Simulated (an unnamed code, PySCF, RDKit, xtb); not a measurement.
**C2H9AlBN: ranking a sample of isomers**

A sample of isomers of C2H9AlBN is drawn. Aim: find which of them has the lowest free energy at 298.15 K, then its properties. The sample is small against all isomers, and the most stable one of this formula need not be in it.

Plan: many cheap relaxations first (GFN2-xTB), then density-functional screening, relaxation at PBE0-D3(BJ)/def2-SVP, vibrations (at GFN2-xTB) and a final energy. The numbers are computed, not measured.

2 further runs of the same task are left out: 2 set aside as unsound or not needed.

## Step 1: Possible bonding patterns

Isomers were taken from a list of plausible structures; this is a sample, not all of them. That gives 4 candidates.

```tsv
label	SMILES	spin
c049	[BH2][Al]([CH3])[CH2]N	singlet
c120	B[CH2][Al]([CH3])[NH2]	singlet
c604	B[C@@H](N)[AlH][CH3]	singlet
c811	B[CH2][AlH][CH2]N	singlet
```

Candidates are built by distance geometry, with a force field where one applies, in up to four conformers (letters a to d).

## Step 2: Cheap relaxation of all starts

All 15 starts are relaxed the same way. One of them, c811a (taken from a list of positional isomers, embedded by distance geometry and UFF), in full:

start.xyz reads:

```xyz
14
c811a
C     -0.903430     0.049018    -0.899845
C      1.330928    -1.171158     1.334795
Al     0.789682    -0.914998    -0.587352
B     -1.927333    -0.960896    -1.699053
N      0.352075    -1.938238     2.036576
H     -2.313923    -1.992828    -1.203875
H     -2.293129    -0.719456    -2.799380
H     -1.400742     0.347070    -0.008972
H     -0.711401     0.921700    -1.547599
H      1.682987    -1.434444    -1.745937
H      1.474453    -0.221083     1.839548
H      2.296180    -1.687890     1.380566
H      0.720437    -2.102377     3.024182
H     -0.506149    -1.362878     2.186166
```

Launch:

```
$ xtb start.xyz --gfn 2 --opt
```

Log (excerpt; [...] marks lines left out):

```text
* xtb version 6.7.1
[...]
          :  # basis functions                  35          :
[...]
          :  # electrons                        28          :
[...]
          :  Hamiltonian                  GFN2-xTB          :
[...]
          :  net charge                          0          :
          :  unpaired electrons                  0          :
[...]
   *** convergence criteria satisfied after 14 iterations ***
[...]
   *** GEOMETRY OPTIMIZATION CONVERGED AFTER 67 ITERATIONS ***
[...]
   *** convergence criteria satisfied after 3 iterations ***
[...]
         ::                     SUMMARY                     ::
         :::::::::::::::::::::::::::::::::::::::::::::::::::::
         :: total energy             -14.045387025284 Eh    ::
         :: gradient norm              0.000806137364 Eh/a0 ::
         :: HOMO-LUMO gap              4.006518805401 eV    ::
         ::.................................................::
         :: SCC energy               -14.218723288985 Eh    ::
         :: -> isotropic ES            0.055020345265 Eh    ::
         :: -> anisotropic ES          0.010508360316 Eh    ::
         :: -> anisotropic XC          0.005517514688 Eh    ::
         :: -> dispersion             -0.007524863242 Eh    ::
         :: repulsion energy           0.173336263700 Eh    ::
         :: add. restraining           0.000000000000 Eh    ::
         :: total charge              -0.000000000000 e     ::
         :::::::::::::::::::::::::::::::::::::::::::::::::::::
[...]
        14        2.0000           -0.3591024              -9.7717 (HOMO)
        15                         -0.2118656              -5.7652 (LUMO)
[...]
          | TOTAL ENERGY              -14.045387025284 Eh   |
          | GRADIENT NORM               0.000806137364 Eh/α |
          | HOMO-LUMO GAP               4.006518805401 eV   |
           -------------------------------------------------
[...]
```

Hardware: 2 threads of Intel Xeon 6975P-C (Granite Rapids), shared host.

## Step 3: The minima found

15 of the 15 relaxations converged; 7 ended on a minimum already found. 8 distinct structures remain:

```tsv
label	start	SMILES after	spin	energy (kcal/mol)	note
c120b	drawn	B[CH2][Al]([CH3])[NH2]	singlet	0.0	
c604b	drawn	[BH2][CH]1[NH2][AlH]1[CH3] ‡	singlet	12.9	bonds changed
c604d	drawn	[BH2][CH]1[NH2][AlH]1[CH3] ‡	singlet	13.0	bonds changed
c811a	drawn	[BH2][CH2][AlH]1[CH2][NH2]1 ‡	singlet	19.7	bonds changed
c811c	drawn	[BH2]1[CH2][AlH]12[CH2][NH2]2 ‡	singlet	19.9	bonds changed
c811b	drawn	[BH2][CH2][AlH]1[CH2][NH2]1 ‡	singlet	20.7	bonds changed
c049a	drawn	[BH2][Al]1([CH3])[CH2][NH2]1 ‡	singlet	48.7	bonds changed
c049c	drawn	[BH2][Al]([CH3])[CH2]N	singlet	58.2
```

‡ marks the bonded skeleton alone, with all bonds drawn single: no Lewis structure was assigned that passes a check against the bond lengths.

## Step 4: Second filter: single points

A choice of the minima (the low ones first, few conformers of a pattern, up to a cap) and the lowest that fell apart get a single point at r2SCAN-D4/def2-SVP on the tight-binding geometry, and one at HF/STO-3G for comparison. The lowest singlets are also tried as triplets at the same geometry (label ending in t). The first, c120b:

input.yaml reads:

```yaml
crystal:
  periodic: [false, false, false]
  atoms:
    - {symbol: C, position_ang: [-2.346152, -0.067295, 0.708148]}
    - {symbol: C, position_ang: [0.611244, -0.957597, -0.947725]}
    - {symbol: Al, position_ang: [-0.607669, -1.103277, 0.619652]}
    - {symbol: B, position_ang: [-3.293421, -1.210506, 0.357827]}
    - {symbol: "N", position_ang: [-0.216140, -2.144543, 2.008245]}
    - {symbol: H, position_ang: [-3.745857, -1.899550, 1.195153]}
    - {symbol: H, position_ang: [-3.556190, -1.442982, -0.764429]}
    - {symbol: H, position_ang: [-2.412035, 0.342283, 1.719888]}
    - {symbol: H, position_ang: [-2.252644, 0.744023, -0.018924]}
    - {symbol: H, position_ang: [1.575045, -0.526406, -0.660732]}
    - {symbol: H, position_ang: [0.211305, -0.338888, -1.756438]}
    - {symbol: H, position_ang: [0.833601, -1.939053, -1.376631]}
    - {symbol: H, position_ang: [-0.835471, -2.326515, 2.788977]}
    - {symbol: H, position_ang: [0.620764, -2.697409, 2.141687]}
basis:
  gaussian:
    orbitals: def2-SVP
hamiltonian:
  xc: r2scan
  dispersion: d4
scf:
  lower_state_search: "off"
output: {orbitals: {seedname: orbitals}}
```

Launch:

```
$ dft run input.yaml --threads 2 --pin off --max-ram 5220MiB --events-out events.jsonl --progress --plain --runs-dir runs
```

Log (excerpt; [...] marks lines left out):

```text
Warning: RAYON_NUM_THREADS=2 ignored (pool sized by the plan → 2); use --threads N
Functional definition: r2SCAN
  name "r2SCAN"
[...]
1357 factors; their error is unknown
[...]
mean field -10976.28653901 eV, -403.3710903144 hartree, gradient 5.2e-6 eV, S^2 0.000000; 0 other end points of the search recorded, 0 dependent functions left out
reference -10976.28655164 eV, -403.3710907785 hartree; 23, 23 occupied and 96, 96 virtual orbitals, 1357 factors
Total energy: -10976.35333251 eV, -403.3735449303 hartree
Checks for a lower state left out: stability, starts, cluster_reference, orbital_swaps, neighbouring_geometries, increment
```

It took 1.1 s on 2 threads of Intel Xeon 6975P-C (Granite Rapids), shared host.

Relative energies in kcal/mol, each column from its lowest structure that stays in one piece:

```tsv
label	SMILES	spin	GFN2-xTB	HF/STO-3G	r2SCAN-D4/def2-SVP
c120b	B[CH2][Al]([CH3])[NH2]	singlet	0.0	0.0	0.0
c604d	[BH2][CH]1[NH2][AlH]1[CH3] ‡	singlet	13.0	28.0	28.4
c604b	[BH2][CH]1[NH2][AlH]1[CH3] ‡	singlet	12.9	28.9	29.0
c811a	[BH2][CH2][AlH]1[CH2][NH2]1 ‡	singlet	19.7	37.4	36.6
c811c	[BH2]1[CH2][AlH]12[CH2][NH2]2 ‡	singlet	19.9	41.2	39.4
c120bt	B[CH2][Al]([CH3])[NH2]	triplet	–	–	97.9
c604dt	[BH2][CH]1[NH2][AlH]1[CH3] ‡	triplet	–	–	124.5
```

‡ marks the bonded skeleton alone, with all bonds drawn single: no Lewis structure was assigned that passes a check against the bond lengths.


(Continued in part 2 of 3.)
